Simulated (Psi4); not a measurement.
**CsF (SMILES [F][Cs]): PBE/def2-TZVPP (core potential)**

Aim: the vertical ionisation energy of CsF at PBE/def2-TZVPP (core potential), from 2 runs. The job is set up through a Python script.

Program for the calculation: Psi4 1.11.

## (1) The structure to begin with

CsF: 2 atoms, total charge 0, spin state singlet. As SMILES, `[F][Cs]`. The bond length is the measured one.

Bond lengths: F1–Cs2 2.345 Å.

## (2) Energy and forces at PBE/def2-TZVPP (core potential)

File job.py:

```python
import psi4

psi4.set_memory('1600 MB')
psi4.set_num_threads(1)
psi4.core.set_output_file('psi4.out', False)

m = psi4.geometry("""
0 1
F      0.000000     0.000000     0.000000
Cs     0.000000     0.000000     2.345351
units angstrom
symmetry c1
no_reorient
no_com
""")

options = {'basis': 'def2-TZVPP', 'puream': True, 'e_convergence': 1e-09, 'd_convergence': 1e-08, 'scf_type': 'pk', 'dft_radial_points': 99, 'dft_spherical_points': 590}
psi4.set_options(options)

e_tot, wfn = psi4.gradient("pbe", return_wfn=True)
print('gradient / Eh bohr^-1')
print(e_tot.np.round(6))
print(f'energy = {wfn.energy():.10f} Eh')
```

The run is started by

```bash
$ python job.py
```

psi4.out:

```text
gradient() will perform analytic gradient computation.

   => Loading Basis Set <=

    Name: DEF2-TZVPP
    Role: ORBITAL
    Keyword: BASIS

    !!!  WARNING: ECP capability is in beta. Please check occupations closely.  !!!

         ---------------------------------------------------------
                                   SCF
                              RKS Reference
                        1 Threads,   1525 MiB Core
         ---------------------------------------------------------

  ==> Geometry <==

    Molecular point group: c1
    Full point group: C_inf_v

    Geometry (in Angstrom), charge = 0, multiplicity = 1:

       Center              X                  Y                   Z               Mass
    ------------   -----------------  -----------------  -----------------  -----------------
         F            0.000000000000     0.000000000000     0.000000000000    18.998403162730
         CS           0.000000000000     0.000000000000     2.345351000000   132.905451961000

  Running in c1 symmetry.

  Rotational constants: A = ************  B =      0.02306  C =      0.02306 [cm^-1]
  Rotational constants: A = ************  B =    691.28751  C =    691.28751 [MHz]
  Nuclear repulsion =   18.275880268782796

  Charge       = 0
  Multiplicity = 1
  Electrons    = 18
  Nalpha       = 9
  Nbeta        = 9

  ==> Algorithm <==

  SCF Algorithm Type is PK.
  DIIS enabled.
  MOM disabled.
  Fractional occupation disabled.
  Guess Type is SAD.
  Energy threshold   = 1.00e-09
  Density threshold  = 1.00e-08
  Integral threshold = 1.00e-12

  ==> Primary Basis <==

  Basis Set: DEF2-TZVPP
    Blend: DEF2-TZVPP
    Number of shells: 23
    Number of basis functions: 67
    Number of Cartesian functions: 78
    Spherical Harmonics?: true
    Max angular momentum: 3

  Core potential: DEF2-TZVPP
    Number of shells: 4
    Number of ECP primitives: 10
    Number of ECP core electrons: 46
    Max angular momentum: 3

  ==> DFT Potential <==

   => LibXC <=

    Version 7.1.2

   => Composite Functional: PBE <=

    PBE GGA Exchange-Correlation Functional

    Deriv               =              1
    GGA                 =           TRUE
    Meta                =          FALSE

    Exchange Hybrid     =          FALSE
    MP2 Hybrid          =          FALSE

   => Exchange Functionals <=

    1.0000     XC_GGA_X_PBE

   => Correlation Functionals <=

    1.0000     XC_GGA_C_PBE

   => LibXC Density Thresholds  <==

    XC_GGA_C_PBE:  1.00E-12
    XC_GGA_X_PBE:  1.00E-15

   => Molecular Quadrature <=

    Radial Scheme          =       TREUTLER
    Pruning Scheme         =           NONE
    Nuclear Scheme         =       TREUTLER

    Blocking Scheme        =         OCTREE
    BS radius alpha        =              1
    Pruning alpha          =              1
    Radial Points          =             99
    Spherical Points       =            590
    Total Points           =         111202
    Total Blocks           =            963
    Max Points             =            256
    Max Functions          =             67
    Weights Tolerance      =       1.00E-15

  ==> Integral Setup <==

  Using in-core PK algorithm.
   Calculation information:
      Number of atoms:                   2
      Number of AO shells:              23
      Number of primitives:             37
      Number of atomic orbitals:        78
      Number of basis functions:        67

      Integral cutoff                 1.00e-12
      Number of threads:                 1

  Performing in-core PK
  Using 5191562 doubles for integral storage.
  We computed 37663 shell quartets total.
  Whereas there are 38226 unique shell quartets.

  ==> DiskJK: Disk-Based J/K Matrices <==

    J tasked:                  Yes
    K tasked:                   No
    wK tasked:                  No
    Memory [MiB]:              967
    Schwarz Cutoff:          1E-12

  Cached 100.0% of DFT collocation blocks in 0.173 [GiB].

  Minimum eigenvalue in the overlap matrix is 1.6291601896E-02.
  Reciprocal condition number of the overlap matrix is 4.6584279684E-03.
    Using symmetric orthogonalization.

  ==> Pre-Iterations <==

  SCF Guess: Superposition of Atomic Densities via on-the-fly atomic UHF (no occupation information).

   -------------------------
    Irrep   Nso     Nmo
   -------------------------
     A         67      67
   -------------------------
    Total      67      67
   -------------------------

  ==> Iterations <==

                        Total Energy        Delta E     RMS |[F,P]|

   @RKS iter SAD:  -119.35342156204514   -1.19353e+02   0.00000e+00
   @RKS iter   1:  -119.82591442432009   -4.72493e-01   1.05176e-02 DIIS/ADIIS
   @RKS iter   2:  -107.67280573441408    1.21531e+01   3.43350e-02 DIIS/ADIIS
   @RKS iter   3:  -119.97526889645499   -1.23025e+01   3.40075e-03 DIIS/ADIIS
   @RKS iter   4:  -120.00807893910090   -3.28100e-02   1.09502e-03 DIIS/ADIIS
   @RKS iter   5:  -120.01013237324423   -2.05343e-03   1.09277e-03 DIIS/ADIIS
   @RKS iter   6:  -120.01209704785943   -1.96467e-03   7.81433e-05 DIIS
   @RKS iter   7:  -120.01211498204538   -1.79342e-05   1.38883e-05 DIIS
   @RKS iter   8:  -120.01211527238547   -2.90340e-07   1.93920e-06 DIIS
   @RKS iter   9:  -120.01211527828684   -5.90137e-09   4.02106e-07 DIIS
   @RKS iter  10:  -120.01211527855276   -2.65914e-10   1.86671e-08 DIIS
   @RKS iter  11:  -120.01211527855318   -4.26326e-13   4.65850e-10 DIIS
  Energy and wave function converged.

  ==> Post-Iterations <==

   Electrons on quadrature grid:
      Ntotal   =   17.9999952535 ; deviation = -4.746e-06

    Orbital Energies [Eh]
    ---------------------

    Doubly Occupied:

       1A    -24.056921     2A     -0.957103     3A     -0.858703
       4A     -0.464811     5A     -0.464811     6A     -0.452165
       7A     -0.185148     8A     -0.185148     9A     -0.177469

    Virtual:

      10A     -0.046315    11A     -0.002610    12A     -0.002610
      13A      0.003066    14A      0.015055    15A      0.015055
      16A      0.028841    17A      0.034408    18A      0.034408
      19A      0.048797    20A      0.058489    21A      0.058489
      22A      0.072210    23A      0.072210    24A      0.093048
      25A      0.267319    26A      0.267319    27A      0.312035
      28A      0.336492    29A      0.336492    30A      0.341037
      31A      0.341037    32A      0.355197    33A      0.497401
      34A      0.661414    35A      0.661414    36A      0.686886
      37A      0.831405    38A      0.936318    39A      0.936318
      40A      0.943007    41A      0.943007    42A      0.977114
      43A      0.977114    44A      1.130506    45A      2.037476
      46A      2.037481    47A      2.052546    48A      2.052546
      49A      2.203275    50A      3.252057    51A      3.252057
      52A      3.273665    53A      3.823433    54A      6.900514
      55A      6.900514    56A      6.902139    57A      6.902220
      58A      6.907238    59A      6.907659    60A      6.907659
      61A      8.267469    62A      8.267648    63A      8.278338
      64A      8.278338    65A      8.367360    66A     19.878000
      67A     56.275783

    Final Occupation by Irrep:
              A
    DOCC [     9 ]
    NA   [     9 ]
    NB   [     9 ]

  @RKS Final Energy:  -120.01211527855318

   => Energetics <=

    Nuclear Repulsion Energy =             18.2758802687827959
    One-Electron Energy =                -211.2548159878867295
    Two-Electron Energy =                  86.6282995240362510
    DFT Exchange-Correlation Energy =     -13.6614790834854976
    Empirical Dispersion Energy =           0.0000000000000000
    VV10 Nonlocal Energy =                  0.0000000000000000
    Total Energy =                       -120.0121152785531820

Computation Completed

Properties will be evaluated at   0.000000,   0.000000,   0.000000 [a0]

Properties computed using the SCF density matrix

 Multipole Moments:

 ------------------------------------------------------------------------------------
     Multipole            Electronic (a.u.)      Nuclear  (a.u.)        Total (a.u.)
 ------------------------------------------------------------------------------------

 L = 1.  Multiply by 2.5417464519 to convert [e a0] to [Debye]
 Dipole X            :         -0.0000000            0.0000000           -0.0000000
 Dipole Y            :         -0.0000000            0.0000000           -0.0000000
 Dipole Z            :        -37.0448732           39.8886395            2.8437663
 Magnitude           :                                                    2.8437663

 ------------------------------------------------------------------------------------

	total time  =          4 seconds =       0.07 minutes

         ------------------------------------------------------------
                                   SCF GRAD
         ------------------------------------------------------------

  ==> Geometry <==

    Molecular point group: c1
    Full point group: C_inf_v

    Geometry (in Angstrom), charge = 0, multiplicity = 1:

       Center              X                  Y                   Z               Mass
    ------------   -----------------  -----------------  -----------------  -----------------
         F            0.000000000000     0.000000000000     0.000000000000    18.998403162730
         CS           0.000000000000     0.000000000000     2.345351000000   132.905451961000

  Nuclear repulsion =   18.275880268782796

  ==> Basis Set <==

  Basis Set: DEF2-TZVPP
    Blend: DEF2-TZVPP
    Number of shells: 23
    Number of basis functions: 67
    Number of Cartesian functions: 78
    Spherical Harmonics?: true
    Max angular momentum: 3

  Core potential: DEF2-TZVPP
    Number of shells: 4
    Number of ECP primitives: 10
    Number of ECP core electrons: 46
    Max angular momentum: 3

  ==> DirectJKGrad: Integral-Direct SCF Gradients <==

    Gradient:                    1
    J tasked:                  Yes
    K tasked:                   No
    wK tasked:                  No
    Integrals threads:           1
    Schwarz Cutoff:          1E-12

  ==> DFT Potential <==

   => LibXC <=

    Version 7.1.2

   => Composite Functional: PBE <=

    PBE GGA Exchange-Correlation Functional

    Deriv               =              1
    GGA                 =           TRUE
    Meta                =          FALSE

    Exchange Hybrid     =          FALSE
    MP2 Hybrid          =          FALSE

   => Exchange Functionals <=

    1.0000     XC_GGA_X_PBE

   => Correlation Functionals <=

    1.0000     XC_GGA_C_PBE

   => LibXC Density Thresholds  <==

    XC_GGA_C_PBE:  1.00E-12
    XC_GGA_X_PBE:  1.00E-15

   => Molecular Quadrature <=

    Radial Scheme          =       TREUTLER
    Pruning Scheme         =           NONE
    Nuclear Scheme         =       TREUTLER

    Blocking Scheme        =         OCTREE
    BS radius alpha        =              1
    Pruning alpha          =              1
    Radial Points          =             99
    Spherical Points       =            590
    Total Points           =         111202
    Total Blocks           =            963
    Max Points             =            256
    Max Functions          =             67
    Weights Tolerance      =       1.00E-15

  -Total Gradient:
     Atom            X                  Y                   Z
    ------   -----------------  -----------------  -----------------
       1        0.000000000004     0.000000000070     0.002803578871
       2       -0.000000000004    -0.000000000070    -0.002734531680

	total time  =          1 seconds =       0.02 minutes
```

Standard output:

```text
gradient / Eh bohr^-1
[[ 0.        0.        0.002804]
 [-0.       -0.       -0.002735]]
energy = -120.0121152786 Eh
```

It took 6 s on 1 thread of Intel Xeon Platinum 8488C (Sapphire Rapids), shared host; peak memory 0.43 GiB.

(Part 1 of 2 ends here.)
